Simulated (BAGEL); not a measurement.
**CH2BrCl (SMILES ClCBr): RI-MP2/def2-SVPD (density fitting with cc-pvqz-jkfit)**

Aim: the energy change on altering one bond length of CH2BrCl at RI-MP2/def2-SVPD (density fitting with cc-pvqz-jkfit), from 2 runs. 

The calculation is run with BAGEL 1.2.2.

9 further runs of the same task are left out: 7 that didn't finish, 2 set aside as unsound or not needed. Runs told in other sessions of the task aren't counted.

## Step 1: The structure to begin with

The species is CH2BrCl (5 atoms), meant as a singlet with charge 0. SMILES: `ClCBr`. The coordinates come from a PBE0-D4/def2-TZVP relaxation.

Bond lengths: Cl1–C2 1.755 Å, C2–Br3 1.930 Å, C2–H4 1.085 Å, C2–H5 1.085 Å. Angles: Cl1–C2–Br3 113.3°, Cl1–C2–H4 108.8°, Cl1–C2–H5 108.8°, Br3–C2–H4 107.1°, Br3–C2–H5 107.1°, H4–C2–H5 111.8°.

## Step 2: A single-point energy at RI-MP2/def2-SVPD (density fitting with cc-pvqz-jkfit)

input.json reads:

```json
{ "bagel": [

{
  "title": "molecule",
  "basis": "def2-svpd.json",
  "df_basis": "cc-pvqz-jkfit",
  "angstrom": "true",
  "geometry": [
    { "atom": "Cl", "xyz": [   -1.615160,    0.158590,    0.518920 ] },
    { "atom": "C", "xyz": [    0.000480,    0.049280,   -0.158560 ] },
    { "atom": "Br", "xyz": [    1.312450,   -0.602100,    1.097990 ] },
    { "atom": "H", "xyz": [    0.318120,    1.039590,   -0.466820 ] },
    { "atom": "H", "xyz": [   -0.015900,   -0.645360,   -0.991530 ] }
  ]
},
{
  "title": "hf"
},
{
  "title": "mp2",
  "ncore": 15
}

]}
```

The basis set def2-SVPD is read from a file made from the Basis Set Exchange's data (not shown).

Run with:

```bash
BAGEL_NUM_THREADS=1 BAGEL input.json > input.out
```

Standard output:

```text
* using 1 threads per process

  ===============================================================
  ===============================================================

  *** Geometry ***

  { "atom" : "Cl", "xyz" : [     -3.052210,      0.299692,      0.980617 ] },
  { "atom" : "C", "xyz" : [      0.000907,      0.093126,     -0.299635 ] },
  { "atom" : "Br", "xyz" : [      2.480171,     -1.137804,      2.074900 ] },
  { "atom" : "H", "xyz" : [      0.601160,      1.964540,     -0.882162 ] },
  { "atom" : "H", "xyz" : [     -0.030047,     -1.219554,     -1.873720 ] },

  Number of auxiliary basis functions:      574

  Since a DF basis is specified, we compute 2- and 3-index integrals:
    o Being stored without compression. Storage requirement is 0.050 GB

  Number of basis functions:      104
  Number of electrons      :       60

    * METHOD: MOLECULE                             0.39

  *** RHF ***

  === Nuclear Repulsion ===
   219.3564370100

      * DIIS with orbital gradients will be used.

  === RHF iteration (def2-svpd.json) ===
      0      -3070.40614030          0.00728865           0.15
      1      -3070.45203780          0.00275667           0.15
      2      -3070.45664989          0.00106348           0.16
      3      -3070.45749026          0.00028541           0.15
      4      -3070.45754555          0.00008402           0.14
      5      -3070.45755552          0.00003487           0.15
      6      -3070.45755683          0.00000752           0.14
      7      -3070.45755690          0.00000309           0.14
      8      -3070.45755691          0.00000063           0.14
      9      -3070.45755691          0.00000028           0.14
     10      -3070.45755691          0.00000010           0.14
     11      -3070.45755691          0.00000003           0.15
     12      -3070.45755691          0.00000001           0.14
     13      -3070.45755691          0.00000000           0.15
    * SCF iteration converged.

    * Permanent dipole moment:
           (   -0.147749,    -0.172569,     0.648214) a.u.

    * METHOD: HF                                   2.34

  *** RHF ***

  === Nuclear Repulsion ===
   219.3564370100

      * DIIS with orbital gradients will be used.

  === RHF iteration (def2-svpd.json) ===
      0      -3070.45755691          0.00000000           0.14
    * SCF iteration converged.

    * Permanent dipole moment:
           (   -0.147749,    -0.172569,     0.648215) a.u.

  === DF-MP2 calculation ===

    * freezing 15 orbitals
    * 3-index integral transformation done
    * assembly done

      MP2 correlation energy:   -0.5346985502      0.08

      MP2 total energy:       -3070.9922554579

    * METHOD: MP2                                  0.38

  ===============================================================
```

Run time: 3.3 s. Hardware: 1 thread of Arm Neoverse V1, shared host; peak memory 0.17 GiB.

## Step 3: The distorted shape

job.json reads:

```json
{ "bagel": [

{
  "title": "molecule",
  "basis": "def2-svpd.json",
  "df_basis": "cc-pvqz-jkfit",
  "angstrom": true,
  "geometry": [
    { "atom": "Cl", "xyz": [      -3.189551,       0.940259,      -0.988966 ] },
    { "atom": "C", "xyz": [      -1.573911,       0.830949,      -1.666446 ] },
    { "atom": "Br", "xyz": [       1.312450,      -0.602100,       1.097990 ] },
    { "atom": "H", "xyz": [      -1.256271,       1.821259,      -1.974706 ] },
    { "atom": "H", "xyz": [      -1.590291,       0.136309,      -2.499416 ] }
  ]
},

{ "title": "hf" },

{ "title": "mp2", "ncore": 15 }

]}
```

The basis set def2-SVPD is read from a file made from the Basis Set Exchange's data (not shown).

Run with:

```bash
BAGEL_NUM_THREADS=1 BAGEL job.json > job.out
```

Standard output:

```text
* using 1 threads per process

  ===============================================================
  ===============================================================

  *** Geometry ***

  { "atom" : "Cl", "xyz" : [     -6.027378,      1.776832,     -1.868875 ] },
  { "atom" : "C", "xyz" : [     -2.974261,      1.570266,     -3.149127 ] },
  { "atom" : "Br", "xyz" : [      2.480171,     -1.137804,      2.074900 ] },
  { "atom" : "H", "xyz" : [     -2.374008,      3.441681,     -3.731654 ] },
  { "atom" : "H", "xyz" : [     -3.005214,      0.257587,     -4.723212 ] },

  Number of auxiliary basis functions:      574

  Since a DF basis is specified, we compute 2- and 3-index integrals:
    o Being stored without compression. Storage requirement is 0.050 GB

  Number of basis functions:      104
  Number of electrons      :       60

    * METHOD: MOLECULE                             0.37

  *** RHF ***

  === Nuclear Repulsion ===
   139.2594409488

      * DIIS with orbital gradients will be used.

  === RHF iteration (def2-svpd.json) ===
      0      -3070.11884979          0.01130108           0.14
      1      -3069.56959346          0.02300359           0.14
      2      -3070.20879028          0.00632330           0.14
      3      -3070.23089150          0.00399110           0.15
      4      -3070.24648843          0.00222860           0.15
      5      -3070.25739816          0.00092629           0.15
      6      -3070.26267609          0.00064047           0.15
      7      -3070.26352939          0.00034663           0.15
      8      -3070.26387109          0.00012448           0.14
      9      -3070.26392763          0.00005577           0.15
     10      -3070.26394557          0.00003363           0.15
     11      -3070.26395868          0.00002565           0.14
     12      -3070.26396594          0.00002124           0.13
     13      -3070.26397442          0.00001161           0.14
     14      -3070.26397642          0.00000559           0.14
     15      -3070.26397678          0.00000191           0.14
     16      -3070.26397679          0.00000062           0.14
     17      -3070.26397680          0.00000024           0.15
     18      -3070.26397680          0.00000012           0.15
     19      -3070.26397680          0.00000006           0.14
     20      -3070.26397680          0.00000003           0.14
     21      -3070.26397680          0.00000002           0.14
     22      -3070.26397680          0.00000001           0.15
     23      -3070.26397680          0.00000001           0.15
    * SCF iteration converged.

    * Permanent dipole moment:
           (    3.000121,    -1.500649,     2.909093) a.u.

    * METHOD: HF                                   3.78

  *** RHF ***

  === Nuclear Repulsion ===
   139.2594409488

      * DIIS with orbital gradients will be used.

  === RHF iteration (def2-svpd.json) ===
      0      -3070.26397680          0.00000000           0.14
    * SCF iteration converged.

    * Permanent dipole moment:
           (    3.000121,    -1.500649,     2.909093) a.u.

  === DF-MP2 calculation ===

    * freezing 15 orbitals
    * 3-index integral transformation done
    * assembly done

      MP2 correlation energy:   -0.5690044405      0.08

      MP2 total energy:       -3070.8329812360

    * METHOD: MP2                                  0.39

  ===============================================================
```

Wall time 4.8 s (1 thread of Arm Neoverse V1, shared host); peak memory 0.17 GiB.

## Step 4: Results

Level: RI-MP2/def2-SVPD (density fitting with cc-pvqz-jkfit), 15 core orbitals frozen.

| quantity | value |
| --- | --- |
| first shape: total energy | -3070.99226 Eh |
| first shape: correlation energy (15 core orbitals frozen) | -534.7 mEh |
| distorted shape: total energy | -3070.83298 Eh |
| distorted shape: correlation energy (15 core orbitals frozen) | -569.0 mEh |
| energy change with the C2–Br3 bond stretched from 1.930 to 4.246 Å | 4.334 eV |

What this shows: One bond (distorted shape) is far stretched, which a spin-restricted single reference describes badly; perturbation theory on it can break down and give far too much correlation. With the C2–Br3 bond stretched from 1.930 to 4.246 Å the energy rises by 4.33 eV (100 kcal/mol). The first shape isn't relaxed at this level, so the change isn't measured from a minimum. A restricted reference can't describe the breaking bond well at this length.
